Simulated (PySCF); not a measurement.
# C₆H₁₀O: runs on many settings

Which settings matter for C₆H₁₀O (`C=CC(=C)COC`)?

Programs: PySCF 2.14.0, with density-fitted response routines of our own. Each step states its level of theory. These are calculated values for one molecule in the gas phase, unless marked as measured. Atoms are numbered from 0 throughout.

1 further run of the same task is left out (it didn't finish).

## 1. The starting structure

17 atoms, charge 0, multiplicity 1; geometry from: GFN2-xTB.

Bonds of the start (Å): C0–C1 1.33, C1–C2 1.46, C2–C3 1.33, C2–C4 1.51, C4–O5 1.41, O5–C6 1.40, C0–H7 1.08, C0–H8 1.08, C1–H9 1.08, C3–H10 1.08, C3–H11 1.07, C4–H12 1.10, C4–H13 1.10, C6–H14 1.09, C6–H15 1.10, C6–H16 1.10.

## 2. NMR shieldings: PBE0/pcSseg-1

What the job is given:

```
{"job": {"kind": "nmr", "xc": "PBE0", "basis": "pcSseg-1"}, "charge": 0, "multiplicity": 1}
C      0.569109    -2.550263    -0.350295
C      1.339436    -1.599063     0.165107
C      0.953841    -0.219845     0.430231
C      1.822202     0.645055     0.950481
C     -0.457241     0.187470     0.095004
O     -0.681195     1.541800     0.403601
C     -1.986101     1.955432     0.104034
H      0.943295    -3.546734    -0.512362
H     -0.456103    -2.381684    -0.631392
H      2.363584    -1.834497     0.426109
H      2.830861     0.352562     1.189134
H      1.541454     1.663271     1.147052
H     -0.640746     0.013491    -0.979399
H     -1.162442    -0.446854     0.659542
H     -2.051368     3.006710     0.377650
H     -2.729468     1.382873     0.674839
H     -2.206115     1.842306    -0.965968
```

With the program's defaults for keys left out, this is: GIAO PBE0/pcSseg-1 NMR shielding, non-relativistic, gas phase.

Launch:

```
> OMP_NUM_THREADS=1 python probes_run.py task.json out
```

The driver reads the jobs from task.json and runs them one after another.

The log of the run:

```text
coarse grid: 13808 points
cycle   1  E = -309.2860632842  dE =  8.318e-01  |g| = 5.790e-01  |ddm| = 3.638e+00
cycle   2  E = -309.2347626655  dE =  5.130e-02  |g| = 7.951e-01  |ddm| = 1.253e+00
cycle   3  E = -309.3552378815  dE = -1.205e-01  |g| = 1.033e-01  |ddm| = 7.927e-01
cycle   4  E = -309.3572627945  dE = -2.025e-03  |g| = 3.317e-02  |ddm| = 1.033e-01
cycle   5  E = -309.3574938632  dE = -2.311e-04  |g| = 1.546e-02  |ddm| = 3.951e-02
cycle   6  E = -309.3575547956  dE = -6.093e-05  |g| = 2.959e-03  |ddm| = 1.490e-02
cycle   7  E = -309.3575569831  dE = -2.188e-06  |g| = 3.313e-04  |ddm| = 2.755e-03
final grid: 132176 points
cycle   8  E = -309.4118499467  dE = -4.102e-05  |g| = 1.130e-02  |ddm| = 4.008e-02
cycle   9  E = -309.4118342430  dE =  1.570e-05  |g| = 1.490e-02  |ddm| = 1.729e-02
cycle  10  E = -309.4118757228  dE = -4.148e-05  |g| = 1.843e-03  |ddm| = 1.035e-02
cycle  11  E = -309.4118764571  dE = -7.343e-07  |g| = 2.007e-04  |ddm| = 1.691e-03
cycle  12  E = -309.4118764601  dE = -2.966e-09  |g| = 1.699e-04  |ddm| = 2.859e-04
cycle  13  E = -309.4118764675  dE = -7.454e-09  |g| = 1.958e-05  |ddm| = 1.599e-04
cycle  14  E = -309.4118764676  dE = -7.765e-11  |g| = 8.458e-06  |ddm| = 2.804e-05
converged SCF energy = -309.4118764676

GIAO shielding tensors (ppm)
atom      isotropic    diamagn.    paramagn.     s11        s22        s33       span
  0 C       70.623     257.015    -186.392    -34.757     75.013    171.613    206.370
  1 C       41.101     251.243    -210.142    -71.500     50.537    144.265    215.765
  2 C       37.581     260.066    -222.484    -76.152     35.532    153.364    229.516
  3 C       62.310     252.118    -189.808    -39.814     62.876    163.867    203.681
  4 C      111.224     248.854    -137.629     88.400     90.226    155.046     66.647
  5 O      321.760     397.042     -75.282    304.424    316.792    344.063     39.639
  6 C      125.659     243.230    -117.572     95.508     98.117    183.351     87.843
  7 H       26.456      28.145      -1.688     24.810     25.217     29.342      4.532
  8 H       26.581      33.846      -7.265     24.359     24.622     30.764      6.405
  9 H       25.022      30.897      -5.876     23.151     23.569     28.345      5.194
 10 H       26.206      30.810      -4.604     23.650     25.433     29.534      5.884
 11 H       25.832      32.226      -6.394     23.214     23.520     30.762      7.548
 12 H       27.562      33.466      -5.904     23.700     27.179     31.808      8.108
 13 H       27.563      33.002      -5.439     23.706     27.183     31.799      8.093
 14 H       27.684      27.969      -0.285     23.589     25.489     33.974     10.385
 15 H       28.230      28.791      -0.561     24.869     25.656     34.165      9.295
 16 H       28.231      29.102      -0.871     24.867     25.659     34.167      9.300
```

Run time: 29 s. Hardware: 1 thread of Intel Xeon Platinum 8259CL at 2.50GHz, shared host; peak memory 0.76 GiB.

Shifts follow as δ = σ(reference) − σ, with reference shieldings (ppm) from runs at the same level and on the same kind of geometry: ¹H TMS 31.72, ¹³C TMS 186.9, ¹⁷O H2O 336.1. The references are single molecules in the gas phase, so shifts against H2O, NH3, PH3, H3PO4 or CFCl3 are not on the usual liquid scales and can be off by tens of ppm. Atoms listed in one row are averaged.

| atoms | environment | σ (ppm) | δ (ppm) | δ scaled to CDCl3 |
| --- | --- | --- | --- | --- |
| C2 | fully substituted alkene carbon | 37.6 | 149.3 | 143.8 |
| C1 | alkene CH | 41.1 | 145.8 | 140.4 |
| C3 | terminal =CH2 carbon | 62.3 | 124.6 | 119.7 |
| C0 | terminal =CH2 carbon | 70.6 | 116.3 | 111.6 |
| C4 | allylic sp3 CH2 bonded to O | 111.2 | 75.7 | 72.0 |
| C6 | methyl carbon bonded to O | 125.7 | 61.3 | 57.9 |
| H9 | hydrogen on an alkene CH | 25.02 | 6.70 | 6.42 |
| H11 | hydrogen on a terminal =CH2 carbon | 25.83 | 5.88 | 5.65 |
| H10 | hydrogen on a terminal =CH2 carbon | 26.21 | 5.51 | 5.30 |
| H7 | hydrogen on a terminal =CH2 carbon | 26.46 | 5.26 | 5.06 |
| H8 | hydrogen on a terminal =CH2 carbon | 26.58 | 5.14 | 4.95 |
| H12, H13 | hydrogen on an allylic sp3 CH2 bonded to O | 27.56 | 4.15 | 4.02 |
| H14, H15, H16 | hydrogen on a methyl carbon bonded to O | 28.05 | 3.67 | 3.56 |
| O5 | ether oxygen | 321.8 | 14.3 | – |

The scaled column applies a straight-line fit of computed shieldings to shifts measured in CDCl3 (root-mean-square error 0.16 ppm for H, 1.9 ppm for C).

Charges from the same density, by scheme (e):

| atoms | Mulliken | IAO | Hirshfeld | ESP fit |
| --- | --- | --- | --- | --- |
| C0 | -0.14 | -0.33 | -0.10 | -0.37 |
| C1 | -0.12 | -0.14 | -0.04 | -0.24 |
| C2 | -0.44 | 0.01 | 0.00 | 0.17 |
| C3 | -0.01 | -0.31 | -0.10 | -0.48 |
| C4 | 0.20 | -0.05 | 0.00 | 0.05 |
| O5 | -0.53 | -0.38 | -0.13 | -0.26 |
| C6 | -0.01 | -0.20 | -0.04 | -0.25 |

Mayer bond orders: C0–C1 1.93, C1–C2 1.10, C2–C3 1.91, C2–C4 1.02, C4–O5 0.92, O5–C6 0.93.

## 3. Excited states and response: PBE0/def2-SVPD

The job, as its differences from that of step 2:

```diff
@@ -1,2 +1,2 @@
-{"job": {"kind": "nmr", "xc": "PBE0", "basis": "pcSseg-1"}, "charge": 0, "multiplicity": 1}
+{"job": {"kind": "uv", "xc": "PBE0", "basis": "def2-SVPD", "nstates": 6, "ntriplets": 2}, "charge": 0, "multiplicity": 1}
 C      0.569109    -2.550263    -0.350295
```

With the program's defaults for keys left out, this is: TDDFT PBE0/def2-SVPD, vertical, gas phase, core orbitals frozen in the response.

The log of the run:

```text
coarse grid: 13808 points
cycle   1  E = -309.1213052431  dE =  7.643e-01  |g| = 5.458e-01  |ddm| = 8.126e+00
cycle   2  E = -309.0645975953  dE =  5.671e-02  |g| = 7.791e-01  |ddm| = 2.049e+00
cycle   3  E = -309.1860949912  dE = -1.215e-01  |g| = 1.017e-01  |ddm| = 1.043e+00
cycle   4  E = -309.1881497564  dE = -2.055e-03  |g| = 3.214e-02  |ddm| = 2.601e-01
cycle   5  E = -309.1883797069  dE = -2.300e-04  |g| = 1.427e-02  |ddm| = 8.816e-02
cycle   6  E = -309.1884328541  dE = -5.315e-05  |g| = 3.048e-03  |ddm| = 2.785e-02
cycle   7  E = -309.1884352756  dE = -2.421e-06  |g| = 3.435e-04  |ddm| = 6.728e-03
final grid: 132176 points
cycle   8  E = -309.2417682680  dE = -5.270e-05  |g| = 1.046e-02  |ddm| = 2.643e-01
cycle   9  E = -309.2417539644  dE =  1.430e-05  |g| = 1.382e-02  |ddm| = 5.418e-02
cycle  10  E = -309.2417917456  dE = -3.778e-05  |g| = 1.844e-03  |ddm| = 2.057e-02
cycle  11  E = -309.2417925163  dE = -7.708e-07  |g| = 2.029e-04  |ddm| = 3.347e-03
cycle  12  E = -309.2417925195  dE = -3.112e-09  |g| = 1.699e-04  |ddm| = 7.669e-04
cycle  13  E = -309.2417925271  dE = -7.632e-09  |g| = 2.575e-05  |ddm| = 3.637e-04
cycle  14  E = -309.2417925273  dE = -1.628e-10  |g| = 8.068e-06  |ddm| = 9.609e-05
converged SCF energy = -309.2417925273

Static polarisability (au): isotropic 81.782, principal 56.314 84.226 104.807

Singlet excitations
state   eV       nm        f      main configurations
  1   5.7398    216.0   0.08819   H-1->L 0.80, H->L 0.19
  2   5.8617    211.5   0.48305   H->L 0.78, H-1->L 0.19
  3   6.5295    189.9   0.00220   H->L+1 0.88, H->L+2 0.10
  4   6.9725    177.8   0.00087   H->L+2 0.67, H->L+3 0.10, H->L+4 0.09
  5   7.0369    176.2   0.00091   H-3->L 0.55, H-4->L 0.30
  6   7.0509    175.8   0.01010   H-1->L+1 0.85

Triplet excitations (Tamm-Dancoff, eV): 3.2390 4.9943
```

It took 41 s on 1 thread of Intel Xeon Platinum 8259CL at 2.50GHz, shared host; peak memory 0.85 GiB.

Frontier orbitals and where they lie:

| orbital | eV | atoms |
| --- | --- | --- |
| HOMO−3 | -9.24 | O5 44 %, C4 13 %, C6 10 % |
| HOMO−2 | -9.06 | C1 27 %, C2 20 %, C0 17 % |
| HOMO−1 | -7.58 | O5 57 %, C4 10 %, C6 9 % |
| HOMO | -6.78 | C3 26 %, C0 23 %, C2 20 % |
| LUMO | -0.79 | C3 25 %, C0 24 %, C1 17 % |
| LUMO+1 | 0.73 | C6 22 %, C4 14 %, H12 8 % |
| LUMO+2 | 1.27 | C0 19 %, C1 14 %, H7 12 % |

With each of the 6 states as a Gaussian band of 0.4 eV half-width at 1/e, the curve within the window shown has maxima at 212 nm (ε 23,000), 177 nm (ε 500) L/(mol cm). Beyond the last state computed it falls off for lack of states. The curve at chosen wavelengths:

(nm, ε (L/mol/cm)): (169, 269), (172, 398), (175, 484), (178, 501), (181, 474), (183, 473), (186, 605), (189, 1093), (192, 2231), (195, 4318), (198, 7492), (201, 11556), (204, 15920), (206, 18580), (209, 21568), (212, 22836), (215, 22220), (218, 20007), (221, 16779), (224, 13184), (227, 9759), (229, 7745), (232, 5247), (235, 3391), (238, 2099), (241, 1249)

Further results of this job:

| property | computed |
| --- | --- |
| dipole moment (D) | 1.18 |
| polarisability (Å³) | 12.12 |
| HOMO–LUMO gap (eV) | 5.99 |
| −ε(HOMO) (eV) | 6.78 |

## 4. Shielding tensors: PBE0/pcseg-1

The job, as its differences from that of step 3:

```diff
@@ -1,4 +1,4 @@
-{"job": {"kind": "uv", "xc": "PBE0", "basis": "def2-SVPD", "nstates": 6, "ntriplets": 2}, "charge": 0, "multiplicity": 1}
+{"job": {"kind": "nmr", "xc": "PBE0", "basis": "pcseg-1", "pop": false, "scf": {"max_cycle": 74}}, "charge": 0, "multiplicity": 1}
 C      0.569109    -2.550263    -0.350295
-C      1.339436    -1.599063     0.165107
+C      0.954273    -2.074663    -0.092594
 C      0.953841    -0.219845     0.430231
```

With the program's defaults for keys left out, this is: GIAO PBE0/pcseg-1 NMR shielding, non-relativistic, gas phase.

The log of the run:

```text
final grid: 132176 points
cycle   1  E = -306.6325438005  dE =  3.272e+00  |g| = 1.260e+00  |ddm| = 7.030e+00
cycle   2  E = -306.1193277753  dE =  5.132e-01  |g| = 1.841e+00  |ddm| = 4.529e+00
cycle   3  E = -306.9763656079  dE = -8.570e-01  |g| = 2.402e-01  |ddm| = 3.242e+00
cycle   4  E = -306.9809278199  dE = -4.562e-03  |g| = 2.127e-01  |ddm| = 1.069e+00
cycle   5  E = -306.9947765871  dE = -1.385e-02  |g| = 3.851e-02  |ddm| = 4.551e-01
cycle   6  E = -306.9951068681  dE = -3.303e-04  |g| = 8.843e-03  |ddm| = 5.634e-02
cycle   7  E = -306.9951238568  dE = -1.699e-05  |g| = 3.836e-03  |ddm| = 1.481e-02
cycle   8  E = -306.9951270137  dE = -3.157e-06  |g| = 1.017e-03  |ddm| = 6.960e-03
cycle   9  E = -306.9951272509  dE = -2.372e-07  |g| = 2.553e-04  |ddm| = 2.153e-03
cycle  10  E = -306.9951272655  dE = -1.455e-08  |g| = 5.087e-05  |ddm| = 4.001e-04
cycle  11  E = -306.9951272663  dE = -8.008e-10  |g| = 1.640e-05  |ddm| = 2.951e-04
converged SCF energy = -306.9951272663

GIAO shielding tensors (ppm)
atom      isotropic    diamagn.    paramagn.     s11        s22        s33       span
  0 C      139.366     281.074    -141.708      8.726    147.898    261.474    252.748
  1 C       65.671     240.656    -174.985    -44.656     25.631    216.036    260.692
  2 C        5.159     265.319    -260.160    -82.861    -11.357    109.695    192.556
  3 C       87.566     255.655    -168.089    -20.894     98.828    184.763    205.657
  4 C      118.443     247.714    -129.271     97.157    105.121    153.051     55.894
  5 O      327.188     398.094     -70.906    323.624    326.111    331.829      8.204
  6 C      135.680     242.185    -106.504    105.270    109.679    192.091     86.821
  7 H       20.815      28.759      -7.944     13.601     18.977     29.866     16.265
  8 H       22.539      24.262      -1.723     17.579     21.268     28.771     11.192
  9 H       20.999      27.054      -6.055     16.115     21.377     25.505      9.390
 10 H       26.899      31.504      -4.605     24.192     27.226     29.279      5.087
 11 H       25.582      32.508      -6.926     22.946     23.661     30.141      7.195
 12 H       27.783      31.116      -3.334     24.455     26.953     31.940      7.485
 13 H       27.782      30.873      -3.091     24.456     26.957     31.934      7.479
 14 H       27.810      27.670       0.140     23.747     25.692     33.992     10.245
 15 H       28.426      28.135       0.291     25.053     25.910     34.316      9.263
 16 H       28.427      28.383       0.044     25.051     25.913     34.317      9.266
```

Run time: 23 s. Hardware: 1 thread of Intel Xeon Platinum 8259CL at 2.50GHz, shared host; peak memory 0.73 GiB.

It converged, yet the result is unsound: one atom of the first bond was moved so that the bond is 0.5 times as long. Its HOMO lies at -5.52 eV, against -6.75 eV in step 2 (PBE0/pcSseg-1), a different level, so the two don't compare directly.

## 5. NMR shieldings: BP86/pcSseg-1

The job, as its differences from that of step 4:

```diff
@@ -1,4 +1,4 @@
-{"job": {"kind": "nmr", "xc": "PBE0", "basis": "pcseg-1", "pop": false, "scf": {"max_cycle": 74}}, "charge": 0, "multiplicity": 1}
+{"job": {"kind": "nmr", "xc": "BP86", "basis": "pcSseg-1", "pop": true, "scf": {"damp": 0.3}}, "charge": 0, "multiplicity": 1}
 C      0.569109    -2.550263    -0.350295
-C      0.954273    -2.074663    -0.092594
+C      1.339436    -1.599063     0.165107
 C      0.953841    -0.219845     0.430231
```

Method: GIAO BP86/pcSseg-1 NMR shielding, non-relativistic, gas phase.

The log of the run:

```text
damping 0.30 in the first 6 cycles
final grid: 132176 points
cycle   1  E = -309.6594902589  dE =  6.546e-01  |g| = 7.381e-01  |ddm| = 3.722e+00
cycle   2  E = -309.6884003913  dE = -2.891e-02  |g| = 6.881e-01  |ddm| = 1.289e+00
cycle   3  E = -309.6681995715  dE =  2.020e-02  |g| = 7.785e-01  |ddm| = 1.230e+00
cycle   4  E = -309.5744159271  dE =  9.378e-02  |g| = 9.905e-01  |ddm| = 1.541e+00
cycle   5  E = -309.3980274342  dE =  1.764e-01  |g| = 1.323e+00  |ddm| = 1.949e+00
cycle   6  E = -304.7016857465  dE =  4.696e+00  |g| = 3.978e+00  |ddm| = 5.575e+00
cycle   7  E = -251.7063529729  dE =  5.300e+01  |g| = 1.132e+01  |ddm| = 1.948e+01
cycle   8  E = -306.5595200753  dE = -5.485e+01  |g| = 4.000e+00  |ddm| = 1.844e+01
cycle   9  E = -306.4385870248  dE =  1.209e-01  |g| = 2.820e+00  |ddm| = 5.924e+00
cycle  10  E = -309.6028639786  dE = -3.164e+00  |g| = 8.676e-01  |ddm| = 5.725e+00
cycle  11  E = -309.7260631758  dE = -1.232e-01  |g| = 4.616e-01  |ddm| = 1.122e+00
cycle  12  E = -309.7598765094  dE = -3.381e-02  |g| = 3.037e-01  |ddm| = 5.867e-01
cycle  13  E = -309.7816000791  dE = -2.172e-02  |g| = 6.042e-02  |ddm| = 3.121e-01
cycle  14  E = -309.7824125786  dE = -8.125e-04  |g| = 1.794e-02  |ddm| = 5.913e-02
cycle  15  E = -309.7824843783  dE = -7.180e-05  |g| = 5.710e-03  |ddm| = 2.131e-02
cycle  16  E = -309.7824861616  dE = -1.783e-06  |g| = 4.761e-03  |ddm| = 7.951e-03
cycle  17  E = -309.7824925613  dE = -6.400e-06  |g| = 4.033e-04  |ddm| = 4.163e-03
cycle  18  E = -309.7824925992  dE = -3.791e-08  |g| = 2.044e-04  |ddm| = 5.923e-04
cycle  19  E = -309.7824926097  dE = -1.047e-08  |g| = 2.156e-05  |ddm| = 1.984e-04
cycle  20  E = -309.7824926098  dE = -1.078e-10  |g| = 5.376e-06  |ddm| = 2.848e-05
converged SCF energy = -309.7824926098

GIAO shielding tensors (ppm)
atom      isotropic    diamagn.    paramagn.     s11        s22        s33       span
  0 C       68.479     257.164    -188.685    -30.301     69.274    166.464    196.766
  1 C       37.865     250.822    -212.957    -68.305     44.810    137.090    205.394
  2 C       32.916     259.671    -226.755    -73.872     25.870    146.750    220.623
  3 C       60.264     252.015    -191.751    -34.534     56.566    158.761    193.295
  4 C      102.994     250.515    -147.521     79.392     80.714    148.874     69.482
  5 O      308.711     396.888     -88.177    292.543    299.670    333.919     41.376
  6 C      118.666     243.597    -124.932     86.530     90.294    179.173     92.643
  7 H       26.526      28.084      -1.559     24.984     25.482     29.110      4.126
  8 H       26.593      34.276      -7.683     24.428     24.791     30.560      6.133
  9 H       25.089      30.894      -5.806     23.458     23.576     28.231      4.773
 10 H       26.289      30.756      -4.468     23.818     25.787     29.260      5.442
 11 H       25.939      32.399      -6.460     23.502     23.646     30.669      7.167
 12 H       27.352      33.770      -6.418     23.805     26.754     31.497      7.692
 13 H       27.353      33.196      -5.844     23.811     26.759     31.488      7.677
 14 H       27.589      28.029      -0.440     23.710     25.400     33.657      9.947
 15 H       28.090      28.888      -0.798     24.722     25.630     33.918      9.196
 16 H       28.091      29.252      -1.161     24.720     25.632     33.921      9.200
```

Run time: 64 s. Hardware: 1 thread of Intel Xeon Platinum 8259CL at 2.50GHz, shared host; peak memory 0.58 GiB.

Key values: δ C2 149.4, C1 144.4, C3 122.0, C0 113.8, H9 6.62, H11 5.77 ppm.

[end of part 1 of 2]
